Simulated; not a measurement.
# Zr6CuBi2: the cost of one run

Method: DFT PBE, scalar-relativistic, plane waves, PAW.

### Step 1. The structure to begin with

It takes space group P-62m (No. 189, hexagonal). Conventional cell: a = 7.834 Å, b = 7.834 Å, c = 3.808 Å, α = 90.00°, β = 90.00°, γ = 120.00°. Around Zr (site symmetry m2m) lie 4 Bi at 3.07 Å and 1 Cu at 3.09 Å and 6 Zr at 3.30 to 3.46 Å. Around Zr (site symmetry m2m) lie 2 Cu at 2.66 Å and 2 Bi at 3.06 Å. Around Cu (site symmetry -62m) lie 9 Zr at 2.66 to 3.09 Å. Bi (site symmetry -6) is surrounded by 9 Zr at 3.06 to 3.07 Å.

Coordinates:

```
CELL_PARAMETERS angstrom
7.83409 0.00000 0.00000
-3.91704 6.78452 0.00000
0.00000 0.00000 3.80799
ATOMIC_POSITIONS crystal
Zr 0.39475 0.39475 0.50000
Zr 0.60525 0.00000 0.50000
Zr 0.00000 0.60525 0.50000
Zr 0.76285 0.76285 0.00000
Zr 0.23715 0.00000 0.00000
Zr 0.00000 0.23715 0.00000
Cu 0.00000 0.00000 0.50000
Bi 0.66667 0.33333 0.00000
Bi 0.33333 0.66667 0.00000
```

(A quick probe on a coarse mesh, which set the mesh and smearing, is not shown.)

### Step 3. The relaxation

Input file input.yaml:

```yaml
crystal:
  lattice:
    - [7.834087021, 0.0, 0.0]
    - [-3.9170435105, 6.7845183756, 0.0]
    - [0.0, 0.0, 3.80799414]
  atoms:
    - { symbol: Zr, position: [0.39475256, 0.39475256, 0.5] }
    - { symbol: Zr, position: [0.60524744, 0.0, 0.5] }
    - { symbol: Zr, position: [0.0, 0.60524744, 0.5] }
    - { symbol: Zr, position: [0.76284901, 0.76284901, 0.0] }
    - { symbol: Zr, position: [0.23715099, 0.0, 0.0] }
    - { symbol: Zr, position: [0.0, 0.23715099, 0.0] }
    - { symbol: Cu, position: [0.0, 0.0, 0.5] }
    - { symbol: Bi, position: [0.66666667, 0.33333333, 0.0] }
    - { symbol: Bi, position: [0.33333333, 0.66666667, 0.0] }
basis:
  ecutwfc: 420
kpoints:
  mp_grid: { grid: [6, 6, 10] }
hamiltonian:
  xc: pbe
scf:
  occupations: { method: gaussian, width: 0.1 }
output:
  forces: true
  stress: true
  eigenvalues: true
relax:
  adjacent_minimum: "off"
  f_tol: 0.01
  max_steps: 80
  cell: { stress_tol: 0.05 }
```

Command:

```
dft run input.yaml --threads 1 --pin off --max-ram 2560MiB --backend cpu --events-out ev --progress --plain --runs-dir out
```

**Question.** How long does this run take on 1 thread of Arm Neoverse V2, shared host, and how much memory does it need?

About 4.4 min, with a peak of 0.75 GiB.
